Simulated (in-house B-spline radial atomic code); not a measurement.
**Rn⁺: excited configurations**

How much energy does it take to promote electrons of Rn⁺ to other shells? Each configuration is solved by itself and compared with the reference.

Method: scalar-relativistic (spin-free one-electron X2C) wB97X, spin-polarised, spherical density, exact exchange averaged over the configuration, Fermi nucleus, basis-set limit. Code: in-house B-spline radial atomic code version 1.

**1. The system**

```
element       : radon (Z = 86)
charge        : +1
electrons     : 85
configuration : [Xe] 4f14 5d10 6s2 6p5
Hamiltonian   : scalar-relativistic (X2C)
nucleus       : Fermi, rms radius 5.691 fm
```

Outer shells as boxes (Hund's rule):

[Xe] 4f14 5d10 6s2 6p5
```
[Xe] core
4f [↑↓][↑↓][↑↓][↑↓][↑↓][↑↓][↑↓]
5d [↑↓][↑↓][↑↓][↑↓][↑↓]
6s [↑↓]
6p [↑↓][↑↓][↑ ]
```

Where spins are not typed, each open shell is filled with up spins first.

Settings of the run:

```ini
Z = 86
electrons = 85.0
configuration = [Xe] 4f14 5d10 6s2 6p5
hamiltonian = x2c
method = wb97x
spin_polarised = True
nucleus = fermi
rms_radius = 5.6915
mass_number = 222
atomic_mass = 222.017576017
speed_of_light = 137.035999084
exact_exchange = averaged over the configuration
```

The reference is known from an earlier run: -23563.614710 hartree in all. Up to eight levels, counted from the top:

| orbital | occupation | energy (eV) | <r> (bohr) |
| --- | --- | --- | --- |
| 5p up | 3 | -145.44 | 0.8695 |
| 5p down | 3 | -145.36 | 0.8698 |
| 5d up | 5 | -60.976 | 1.076 |
| 5d down | 5 | -60.858 | 1.073 |
| 6s up | 1 | -35.875 | 1.868 |
| 6s down | 1 | -34.675 | 1.859 |
| 6p up | 3 | -19.857 | 2.327 |
| 6p down | 2 | -19.158 | 2.356 |

**2. [Kr] 4d10 4f14 5s2 5p5 5d10 6s2 6p5 7d1**

Changes to the settings of step 1:

```diff
@@ -2,3 +2,3 @@
 electrons = 85.0
-configuration = [Xe] 4f14 5d10 6s2 6p5
+configuration = [Kr] 4d10 4f14 5s2 5p5 5d10 6s2 6p5 7d1
 hamiltonian = x2c
```

Command:

```
$ python run_scf.py task.json out
```

The settings of every run stand in task.json; they run in order.

Main fields of the result record, rounded:

```text
{
  "status": "converged",
  "iterations": 25,
  "energy [hartree]": {"total": -23558.3083084, "kinetic": 27946.7965118, "nuclear": -59998.7337406, "coulomb": 8923.42398161, "exact_exchange": -77.9516724565, "xc": -351.843388704},
  "orbitals [hartree, bohr; first row names the columns]": [
    ["name", "occ", "eps", "<r>"],
    ["1s up", 1.0, -3613.5855, 0.014142],
    ["1s down", 1.0, -3613.5756, 0.014142],
    ["2s up", 1.0, -659.80483, 0.062297],
    ["2s down", 1.0, -659.79919, 0.062297],
    ["2p up", 3.0, -563.20869, 0.057255],
    ["2p down", 3.0, -563.19925, 0.057255],
    ["3s up", 1.0, -163.15793, 0.1625],
    ["3s down", 1.0, -163.1509, 0.1625],
    ["3p up", 3.0, -135.62663, 0.16489],
    ["3p down", 3.0, -135.61786, 0.16489],
    ["3d up", 5.0, -107.65905, 0.15052],
    ["3d down", 5.0, -107.65214, 0.15052],
    ["4s up", 1.0, -39.99152, 0.35652],
    ["4s down", 1.0, -39.978702, 0.35653],
    ["4p up", 3.0, -30.890616, 0.38014],
    ["4p down", 3.0, -30.876936, 0.38018],
    ["4d up", 5.0, -20.438646, 0.39852],
    ["4d down", 5.0, -20.426518, 0.39836],
    ["4f up", 7.0, -9.2397038, 0.40672],
    ["4f down", 7.0, -9.2265135, 0.40631],
    ["5s up", 1.0, -8.615227, 0.76754],
    ["5s down", 1.0, -8.5299166, 0.76765],
    ["5p up", 3.0, -5.900905, 0.86177],
    ["5p down", 2.0, -4.3291237, 1.4338],
    ["5d up", 5.0, -2.7379441, 1.0504],
    ["5d down", 5.0, -2.6847516, 1.0531],
    ["6s up", 1.0, -1.6466696, 1.7854],
    ["6s down", 1.0, -1.5929194, 1.7829],
    ["6p up", 3.0, -0.99975471, 2.1606],
    ["6p down", 2.0, -2.469327, 1.6091],
    ["7d up", 1.0, -0.14999993, 9.01]
  ],
  "sum_r [bohr^k]": {"-1": 729.6746, "1": 55.76953, "2": 148.6766},
  "energy_minus_base [hartree]": 5.30640195
}
```

Run time: 7.2 s. Hardware: 1 thread, shared host.

energy_minus_base is the energy less that of the reference run.

**3. Configuration [Xe] 4f13 5d10 6s2 6p5 7p1**

Changes to the settings of step 2:

```diff
@@ -2,3 +2,3 @@
 electrons = 85.0
-configuration = [Kr] 4d10 4f14 5s2 5p5 5d10 6s2 6p5 7d1
+configuration = [Xe] 4f13 5d10 6s2 6p5 7p1
 hamiltonian = x2c
```

Main fields:

```text
{
  "status": "converged",
  "iterations": 15,
  "energy [hartree]": {"total": -23554.9635419, "kinetic": 27946.2837034, "nuclear": -59966.2746986, "coulomb": 8893.94296925, "exact_exchange": -77.7667531126, "xc": -351.148762776},
  "orbitals [hartree, bohr; first row names the columns]": [
    ["name", "occ", "eps", "<r>"],
    ["1s up", 1.0, -3613.9818, 0.014143],
    ["1s down", 1.0, -3613.9804, 0.014143],
    ["2s up", 1.0, -660.30952, 0.062301],
    ["2s down", 1.0, -660.30703, 0.062301],
    ["2p up", 3.0, -563.70181, 0.05726],
    ["2p down", 3.0, -563.69902, 0.05726],
    ["3s up", 1.0, -163.78615, 0.16252],
    ["3s down", 1.0, -163.74419, 0.16249],
    ["3p up", 3.0, -136.25291, 0.1649],
    ["3p down", 3.0, -136.2078, 0.16487],
    ["3d up", 5.0, -108.27777, 0.15055],
    ["3d down", 5.0, -108.23906, 0.15051],
    ["4s up", 1.0, -40.484887, 0.35565],
    ["4s down", 1.0, -40.417757, 0.3557],
    ["4p up", 3.0, -31.35047, 0.37883],
    ["4p down", 3.0, -31.284435, 0.37892],
    ["4d up", 5.0, -20.874574, 0.39626],
    ["4d down", 5.0, -20.803894, 0.39644],
    ["5s up", 1.0, -8.6797671, 0.76148],
    ["5s down", 1.0, -8.6579161, 0.76238],
    ["5p up", 3.0, -5.9259921, 0.85431],
    ["5p down", 3.0, -5.9102896, 0.85551],
    ["4f up", 7.0, -9.6864606, 0.40143],
    ["4f down", 6.0, -9.6230059, 0.40189],
    ["5d up", 5.0, -2.7224825, 1.0395],
    ["5d down", 5.0, -2.7099941, 1.038],
    ["6s up", 1.0, -1.6019233, 1.7764],
    ["6s down", 1.0, -1.5505794, 1.774],
    ["6p up", 3.0, -0.95155671, 2.1511],
    ["6p down", 2.0, -0.921019, 2.177],
    ["7p up", 1.0, -0.24618641, 6.0031]
  ],
  "sum_r [bohr^k]": {"-1": 729.2984, "1": 52.88667, "2": 97.67868},
  "energy_minus_base [hartree]": 8.65116842
}
```

It took 4.3 s on 1 thread, shared host.

**4. [Xe] 4f14 5d10 6s1 6p5 6d1**

Changes to the settings of step 3:

```diff
@@ -2,3 +2,3 @@
 electrons = 85.0
-configuration = [Xe] 4f13 5d10 6s2 6p5 7p1
+configuration = [Xe] 4f14 5d10 6s1 6p5 6d1
 hamiltonian = x2c
```

Main fields:

```text
{
  "status": "converged",
  "iterations": 11,
  "energy [hartree]": {"total": -23562.5998592, "kinetic": 27951.071768, "nuclear": -60040.8329712, "coulomb": 8957.80081408, "exact_exchange": -78.3083757343, "xc": -352.331094301},
  "orbitals [hartree, bohr; first row names the columns]": [
    ["name", "occ", "eps", "<r>"],
    ["1s up", 1.0, -3613.0839, 0.014142],
    ["1s down", 1.0, -3613.0797, 0.014142],
    ["2s up", 1.0, -659.33102, 0.062298],
    ["2s down", 1.0, -659.32846, 0.062298],
    ["2p up", 3.0, -562.73096, 0.057256],
    ["2p down", 3.0, -562.72857, 0.057256],
    ["3s up", 1.0, -162.69911, 0.16251],
    ["3s down", 1.0, -162.69624, 0.16251],
    ["3p up", 3.0, -135.16725, 0.1649],
    ["3p down", 3.0, -135.16481, 0.1649],
    ["3d up", 5.0, -107.19964, 0.15053],
    ["3d down", 5.0, -107.19765, 0.15053],
    ["4s up", 1.0, -39.542648, 0.35657],
    ["4s down", 1.0, -39.537912, 0.35657],
    ["4p up", 3.0, -30.443225, 0.38022],
    ["4p down", 3.0, -30.439189, 0.3802],
    ["4d up", 5.0, -19.992786, 0.39865],
    ["4d down", 5.0, -19.988829, 0.39861],
    ["5s up", 1.0, -8.2145945, 0.77115],
    ["5s down", 1.0, -8.2015412, 0.77163],
    ["5p up", 3.0, -5.5269966, 0.869],
    ["5p down", 3.0, -5.5161155, 0.86835],
    ["4f up", 7.0, -8.7959161, 0.40717],
    ["4f down", 7.0, -8.7919187, 0.4071],
    ["5d up", 5.0, -2.418904, 1.0727],
    ["5d down", 5.0, -2.4018651, 1.0661],
    ["6s up", 1.0, -1.4686004, 1.8312],
    ["6p up", 3.0, -0.85632039, 2.2431],
    ["6p down", 2.0, -0.77336701, 2.3069],
    ["6d up", 1.0, -0.28943648, 3.799]
  ],
  "sum_r [bohr^k]": {"-1": 730.1577, "1": 50.41891, "2": 75.43264},
  "energy_minus_base [hartree]": 1.01485114
}
```

Run time: 3.3 s. Hardware: 1 thread, shared host.

**5. Configuration [Xe] 4f14 5d10 6s2 6p4 7p1**

Changes to the settings of step 4:

```diff
@@ -2,3 +2,3 @@
 electrons = 85.0
-configuration = [Xe] 4f14 5d10 6s1 6p5 6d1
+configuration = [Xe] 4f14 5d10 6s2 6p4 7p1
 hamiltonian = x2c
```

Main fields:

```text
{
  "status": "converged",
  "iterations": 14,
  "energy [hartree]": {"total": -23563.1215778, "kinetic": 27952.2471849, "nuclear": -60040.4525132, "coulomb": 8955.75877457, "exact_exchange": -78.3310141261, "xc": -352.344010018},
  "orbitals [hartree, bohr; first row names the columns]": [
    ["name", "occ", "eps", "<r>"],
    ["1s up", 1.0, -3613.1001, 0.014143],
    ["1s down", 1.0, -3613.0977, 0.014142],
    ["2s up", 1.0, -659.35204, 0.062298],
    ["2s down", 1.0, -659.35107, 0.062298],
    ["2p up", 3.0, -562.75246, 0.057256],
    ["2p down", 3.0, -562.75049, 0.057256],
    ["3s up", 1.0, -162.71994, 0.16251],
    ["3s down", 1.0, -162.7184, 0.16251],
    ["3p up", 3.0, -135.18818, 0.16489],
    ["3p down", 3.0, -135.18622, 0.1649],
    ["3d up", 5.0, -107.22068, 0.15053],
    ["3d down", 5.0, -107.21929, 0.15053],
    ["4s up", 1.0, -39.563129, 0.35657],
    ["4s down", 1.0, -39.560452, 0.35657],
    ["4p up", 3.0, -30.463783, 0.38022],
    ["4p down", 3.0, -30.460781, 0.38021],
    ["4d up", 5.0, -20.01331, 0.39866],
    ["4d down", 5.0, -20.010683, 0.39862],
    ["5s up", 1.0, -8.2357013, 0.77121],
    ["5s down", 1.0, -8.227393, 0.7715],
    ["5p up", 3.0, -5.5484827, 0.86929],
    ["5p down", 3.0, -5.5415331, 0.86954],
    ["4f up", 7.0, -8.8165308, 0.40717],
    ["4f down", 7.0, -8.8137976, 0.40712],
    ["5d up", 5.0, -2.4432574, 1.0752],
    ["5d down", 5.0, -2.432456, 1.069],
    ["6s up", 1.0, -1.5118871, 1.8352],
    ["6s down", 1.0, -1.4224101, 1.827],
    ["6p up", 3.0, -0.90019722, 2.2276],
    ["6p down", 1.0, -0.85213596, 2.2751],
    ["7p up", 1.0, -0.24081241, 6.1607]
  ],
  "sum_r [bohr^k]": {"-1": 730.1578, "1": 52.25789, "2": 97.81222},
  "energy_minus_base [hartree]": 0.493132468
}
```

Wall time 4 s (1 thread, shared host).

**6. [Kr] 4d10 4f14 5s2 5p5 5d10 6s2 6p5 7p1**

Changes to the settings of step 5:

```diff
@@ -2,3 +2,3 @@
 electrons = 85.0
-configuration = [Xe] 4f14 5d10 6s2 6p4 7p1
+configuration = [Kr] 4d10 4f14 5s2 5p5 5d10 6s2 6p5 7p1
 hamiltonian = x2c
```

Main fields:

```text
{
  "status": "converged",
  "iterations": 19,
  "energy [hartree]": {"total": -23558.4002166, "kinetic": 27946.899701, "nuclear": -60003.3663646, "coulomb": 8927.86072469, "exact_exchange": -77.9516227294, "xc": -351.842654949},
  "orbitals [hartree, bohr; first row names the columns]": [
    ["name", "occ", "eps", "<r>"],
    ["1s up", 1.0, -3613.5319, 0.014142],
    ["1s down", 1.0, -3613.5218, 0.014142],
    ["2s up", 1.0, -659.75172, 0.062297],
    ["2s down", 1.0, -659.7461, 0.062297],
    ["2p up", 3.0, -563.15558, 0.057255],
    ["2p down", 3.0, -563.14609, 0.057255],
    ["3s up", 1.0, -163.10495, 0.1625],
    ["3s down", 1.0, -163.09786, 0.1625],
    ["3p up", 3.0, -135.57366, 0.16489],
    ["3p down", 3.0, -135.56482, 0.16489],
    ["3d up", 5.0, -107.60606, 0.15052],
    ["3d down", 5.0, -107.59914, 0.15052],
    ["4s up", 1.0, -39.938612, 0.35652],
    ["4s down", 1.0, -39.925699, 0.35653],
    ["4p up", 3.0, -30.83773, 0.38015],
    ["4p down", 3.0, -30.823937, 0.38018],
    ["4d up", 5.0, -20.385737, 0.39852],
    ["4d down", 5.0, -20.373538, 0.39836],
    ["4f up", 7.0, -9.1868116, 0.40672],
    ["4f down", 7.0, -9.173543, 0.40631],
    ["5s up", 1.0, -8.5625619, 0.76754],
    ["5s down", 1.0, -8.4771152, 0.76766],
    ["5p up", 3.0, -5.8482553, 0.8618],
    ["5p down", 2.0, -4.2730119, 1.4365],
    ["5d up", 5.0, -2.6856216, 1.0506],
    ["5d down", 5.0, -2.6320979, 1.0532],
    ["6s up", 1.0, -1.5957637, 1.7838],
    ["6s down", 1.0, -1.5410103, 1.7842],
    ["6p up", 3.0, -0.94771096, 2.1604],
    ["6p down", 2.0, -2.4219284, 1.6123],
    ["7p up", 1.0, -0.245597, 6.0194]
  ],
  "sum_r [bohr^k]": {"-1": 729.7284, "1": 52.79149, "2": 98.05125},
  "energy_minus_base [hartree]": 5.21449376
}
```

Wall time 5.5 s (1 thread, shared host).

**7. The excitation energies**

| net move | configuration | 2|M_S|+1 | energy above the reference (eV) | largest <r> (bohr) |
| --- | --- | --- | --- | --- |
| 6p → 7p | [Xe] 4f14 5d10 6s2 6p4 7p1 | 4 | 13.419 | 6.16 |
| 6s → 6d | [Xe] 4f14 5d10 6s1 6p5 6d1 | 4 | 27.616 | 3.80 |
| 5p → 7p | [Kr] 4d10 4f14 5s2 5p5 5d10 6s2 6p5 7p1 | 4 | 141.89 | 6.02 |
| 5p → 7d | [Kr] 4d10 4f14 5s2 5p5 5d10 6s2 6p5 7d1 | 4 | 144.39 | 9.01 |
| 4f → 7p | [Xe] 4f13 5d10 6s2 6p5 7p1 | 4 | 235.41 | 6.00 |

**Reading.** The lowest of them is 6p → 7p at 13.419 eV and the highest 4f → 7p at 235.41 eV. 3 of them lie more than 60 % above minus the reference's highest level (19.158 eV), in the range where a state can decay by emitting an electron. Two partly filled shells share a symmetry and can mix in the average, which may lower the energy, for: 5p → 7p; 5p → 7d. The reference has 2|M_S|+1 = 2; 5 of the configurations differ from it in spin. These are spherical averages at the typed spins, not spectroscopic levels.
